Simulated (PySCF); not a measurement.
# CaH (SMILES [CaH]): levels of theory compared

Wanted: a comparison of 6 runs (U-wB97X-V/STO-3G, UB2PLYP/STO-3G, UB3LYP/STO-3G, UCCSDT/STO-3G, ROCCSD(T)/STO-3G, FCI/STO-3G) of CaH. Input form: a Python script.

Program for the calculation: PySCF 2.14.0.

11 further runs of the same task are left out: 11 set aside as unsound or not needed.

### 1 Starting point

The species is CaH (2 atoms), meant as a doublet with charge 0. SMILES: `[CaH]`. The Ca1–H2 distance was set to 5.684 Å, away from the relaxed value.

### 2 The energy at U-wB97X-V/STO-3G (run 1)

The input, job.py:

```python
from pyscf import gto, dft

molecule = gto.Mole()
molecule.atom = '''
Ca     0.000000     0.000000    -6.904719
H      0.000000     0.000000     3.835917
'''
molecule.spin = 1
molecule.unit = 'bohr'
molecule.verbose = 4
molecule.max_memory = 1860
molecule.basis = 'sto-3g'
molecule.build()

ks = dft.UKS(molecule)
ks.xc = 'wb97x-v'
ks.grids.level = 5
ks.nlcgrids.level = 1
ks.conv_tol = 1e-10
ks.kernel()
if not ks.converged:
    ks = ks.newton().run(ks.mo_coeff, ks.mo_occ)

e_tot = ks.e_tot
print('E = %.10f Eh' % e_tot)
```

On the command line:

```
$ OMP_NUM_THREADS=1 python job.py
```

Output:

```text
PySCF version 2.14.0

[INPUT] num. atoms = 2
[INPUT] num. electrons = 21
[INPUT] charge = 0
[INPUT] spin (= nelec alpha-beta = 2S) = 1
[INPUT] symmetry False subgroup None
[INPUT] Mole.unit = bohr
[INPUT] Symbol           X                Y                Z      unit          X                Y                Z       unit  Magmom
[INPUT]  1 Ca     0.000000000000   0.000000000000  -3.653819942606 AA    0.000000000000   0.000000000000  -6.904719000000 Bohr   0.0
[INPUT]  2 H      0.000000000000   0.000000000000   2.029879859381 AA    0.000000000000   0.000000000000   3.835917000000 Bohr   0.0

nuclear repulsion = 1.8620871240772
number of shells = 8
number of NR pGTOs = 42
number of NR cGTOs = 14
basis = sto-3g
ecp = {}

[... 45 lines left out ...]
WARN: HOMO -0.136145496455897 >= LUMO -0.136145496455898
[... 30 lines left out ...]
converged SCF energy = -671.110307618323  <S^2> = 0.75  2S+1 = 2
E = -671.1103076183 Eh
```

It took 4.2 s on 1 thread of Intel Xeon Platinum 8488C (Sapphire Rapids), shared host; peak memory 0.16 GiB.

### 3 A single-point energy at UB2PLYP/STO-3G (run 2)

The input, input.py:

```python
from pyscf import gto, dft, mp

mol = gto.Mole()
mol.atom = [
    ('Ca', (0.000000, 0.000000, -3.653820)),
    ('H', (0.000000, 0.000000, 2.029880)),
]
mol.spin = 1
mol.verbose = 4
mol.charge = 0
mol.basis = 'sto-3g'
mol.max_memory = 1860
mol.build()

calc0 = dft.UKS(mol, xc='0.53*HF + 0.47*B88, 0.73*LYP')
calc0.grids.level = 5
calc0.conv_tol = 1e-10
calc0.kernel()
if not calc0.converged:
    calc0 = calc0.newton().run(calc0.mo_coeff, calc0.mo_occ)

pt = mp.MP2(calc0, frozen=5).run()
etot = calc0.e_tot + 0.27 * pt.e_corr
print('PT2 part  %.8f' % (0.27 * pt.e_corr))
print('E(%s) = %.9f' % ('B2PLYP', etot))
```

On the command line:

```
$ OMP_NUM_THREADS=1 python input.py
```

Output:

```text
PySCF version 2.14.0

[INPUT] num. atoms = 2
[INPUT] num. electrons = 21
[INPUT] charge = 0
[INPUT] spin (= nelec alpha-beta = 2S) = 1
[INPUT] symmetry False subgroup None
[INPUT] Mole.unit = angstrom
[INPUT] Symbol           X                Y                Z      unit          X                Y                Z       unit  Magmom
[INPUT]  1 Ca     0.000000000000   0.000000000000  -3.653820000000 AA    0.000000000000   0.000000000000  -6.904719108458 Bohr   0.0
[INPUT]  2 H      0.000000000000   0.000000000000   2.029880000000 AA    0.000000000000   0.000000000000   3.835917265732 Bohr   0.0

nuclear repulsion = 1.86208705920439
number of shells = 8
number of NR pGTOs = 42
number of NR cGTOs = 14
basis = sto-3g
ecp = {}

[... 57 lines left out ...]
converged SCF energy = -670.998092020249  <S^2> = 0.75000013  2S+1 = 2.0000001
[... 1 line left out ...]
******** <class 'pyscf.mp.ump2.UMP2'> ********
nocc = (np.int64(6), np.int64(5)), nmo = (9, 9)
frozen orbitals 5
E(UMP2) = -671.024775816335  E_corr = -0.026683796086051
E(SCS-UMP2) = -671.028957206058  E_corr = -0.0308651858085184
E_corr(same-spin) = -0.00133311864778021
E_corr(oppo-spin) = -0.0253506774382708
PT2 part  -0.00720462
E(B2PLYP) = -671.005296645
```

Run time: 1.1 s. Hardware: 1 thread of Intel Xeon Platinum 8488C (Sapphire Rapids), shared host; peak memory 0.17 GiB.

### 4 The energy at UB3LYP/STO-3G (run 3)

The input, input.xyz:

```xyz
2

Ca     0.000000     0.000000    -3.653820
H      0.000000     0.000000     2.029880
```

The input, job.py:

```python
from pyscf import gto, dft

mol = gto.Mole()
mol.atom = 'input.xyz'
mol.verbose = 4
mol.max_memory = 1860
mol.basis = 'sto-3g'
mol.charge = 0
mol.spin = 1
mol.build()

ks = dft.UKS(mol, xc='b3lyp')
ks.conv_tol = 1e-10
ks.grids.level = 5
ks.kernel()
if not ks.converged:
    ks = ks.newton().run(ks.mo_coeff, ks.mo_occ)

e_tot = ks.e_tot
print('Final energy', e_tot)
```

On the command line:

```
$ OMP_NUM_THREADS=1 python job.py
```

Output:

```text
PySCF version 2.14.0

[INPUT] num. atoms = 2
[INPUT] num. electrons = 21
[INPUT] charge = 0
[INPUT] spin (= nelec alpha-beta = 2S) = 1
[INPUT] symmetry False subgroup None
[INPUT] Mole.unit = angstrom
[INPUT] Symbol           X                Y                Z      unit          X                Y                Z       unit  Magmom
[INPUT]  1 Ca     0.000000000000   0.000000000000  -3.653820000000 AA    0.000000000000   0.000000000000  -6.904719108458 Bohr   0.0
[INPUT]  2 H      0.000000000000   0.000000000000   2.029880000000 AA    0.000000000000   0.000000000000   3.835917265732 Bohr   0.0

nuclear repulsion = 1.86208705920439
number of shells = 8
number of NR pGTOs = 42
number of NR cGTOs = 14
basis = sto-3g
ecp = {}

[... 67 lines left out ...]
converged SCF energy = -671.192519575881  <S^2> = 0.75000011  2S+1 = 2.0000001
Final energy -671.1925195758809
```

Run time: 1.4 s. Hardware: 1 thread of Intel Xeon Platinum 8488C (Sapphire Rapids), shared host; peak memory 0.16 GiB.

Runs 4 to 5 aren't shown in full; the table further down has their settings and results.

### 5 The energy at FCI/STO-3G (run 6)

The input, input.py:

```python
from pyscf import gto, mcscf

mol = gto.M(
    atom='Ca 0.000000 0.000000 -3.653820; H 0.000000 0.000000 2.029880',
    basis='sto-3g',
    spin=1,
    max_memory=1860,
    verbose=4,
    charge=0,
)

mf = mol.ROHF()
mf.conv_tol = 1e-10
mf.kernel()
if not mf.converged:
    mf = mf.newton().run(mf.mo_coeff, mf.mo_occ)

cas = mcscf.CASCI(mf, mf.mo_coeff.shape[-1] - 5, (mol.nelec[0] - 5, mol.nelec[1] - 5))  # full CI above the frozen core
cas.fix_spin_(ss=0.75)
cas.kernel()
energy = cas.e_tot
print('E(%s) = %.9f' % ('FCI', energy))
```

On the command line:

```
$ OMP_NUM_THREADS=1 python input.py
```

Output:

```text
PySCF version 2.14.0

[INPUT] num. atoms = 2
[INPUT] num. electrons = 21
[INPUT] charge = 0
[INPUT] spin (= nelec alpha-beta = 2S) = 1
[INPUT] symmetry False subgroup None
[INPUT] Mole.unit = angstrom
[INPUT] Symbol           X                Y                Z      unit          X                Y                Z       unit  Magmom
[INPUT]  1 Ca     0.000000000000   0.000000000000  -3.653820000000 AA    0.000000000000   0.000000000000  -6.904719108458 Bohr   0.0
[INPUT]  2 H      0.000000000000   0.000000000000   2.029880000000 AA    0.000000000000   0.000000000000   3.835917265732 Bohr   0.0

nuclear repulsion = 1.86208705920439
number of shells = 8
number of NR pGTOs = 42
number of NR cGTOs = 14
basis = sto-3g
ecp = {}

[... 39 lines left out ...]
converged SCF energy = -670.455454044897
[... 1 line left out ...]
******** <class 'pyscf.mcscf.casci.CASCI'> ********
CAS (6e+5e, 9o), ncore = 5, nvir = 0
natorb = False
canonicalization = True
sorting_mo_energy = False
******** <class 'pyscf.fci.addons.SpinPenaltyFCISolver'> ********
max. cycles = 200
conv_tol = 1e-08
davidson only = True
linear dependence = 1e-12
level shift = 0.001
max iter space = 12
nroots = 1
pspace_size = 400
spin = None
Density matrix diagonal elements [1.99995183 1.99887137 1.99887137 1.99887137 1.86526689 1.00000001
 0.04605642 0.04605642 0.04605433]
CASCI converged
CASCI E = -670.488383185971  E(CI) = -37.5146550697818  S^2 = 0.7500000
E(FCI) = -670.488383186
```

It took 0.68 s on 1 thread of Intel Xeon Platinum 8488C (Sapphire Rapids), shared host; peak memory 0.12 GiB.

### 6 All runs side by side

| run | level | nlc grid | frozen core orbitals | energy (Eh) | dipole moment (D) of the reference | HOMO energy (eV) | LUMO energy (eV) | wall time |
| --- | --- | --- | --- | --- | --- | --- | --- | --- |
| 1 | U-wB97X-V/STO-3G | 1 | – | -671.110308 | 0.00 | -4.75 | 4.40 | 4.2 s |
| 2 | UB2PLYP/STO-3G | – | 5 | -671.005297 | 0.00 | -3.38 | 3.62 | 1.1 s |
| 3 | UB3LYP/STO-3G | – | – | -671.192520 | 0.00 | -2.90 | 2.21 | 1.4 s |
| 4 | UCCSDT/STO-3G | – | 5 | -670.488367 | 0.00 | -4.06 | 5.64 | 0.76 s |
| 5 | ROCCSD(T)/STO-3G | – | 5 | -670.488366 | 0.00 | – | – | 0.64 s |
| 6 | FCI/STO-3G | – | 5 | -670.488383 | 0.00 | – | – | 0.68 s |

### 7 Outcome

| quantity | value |
| --- | --- |
| run 6: total energy | -670.48838 Eh |
| run 6: dipole moment (Hartree–Fock density) | 0.00 D |
| run 6: correlation energy (5 core orbitals frozen) | -32.9 mEh |

In words: Against full CI in this basis: UCCSDT +0.0 mEh; ROCCSD(T) +0.0 mEh. Totals of different functionals can't be ranked against each other. In runs 1, 2, 3, 4, 5, 6 the basis is minimal, so the values are rough. All runs together took 8.8 s, the longest 4.2 s.
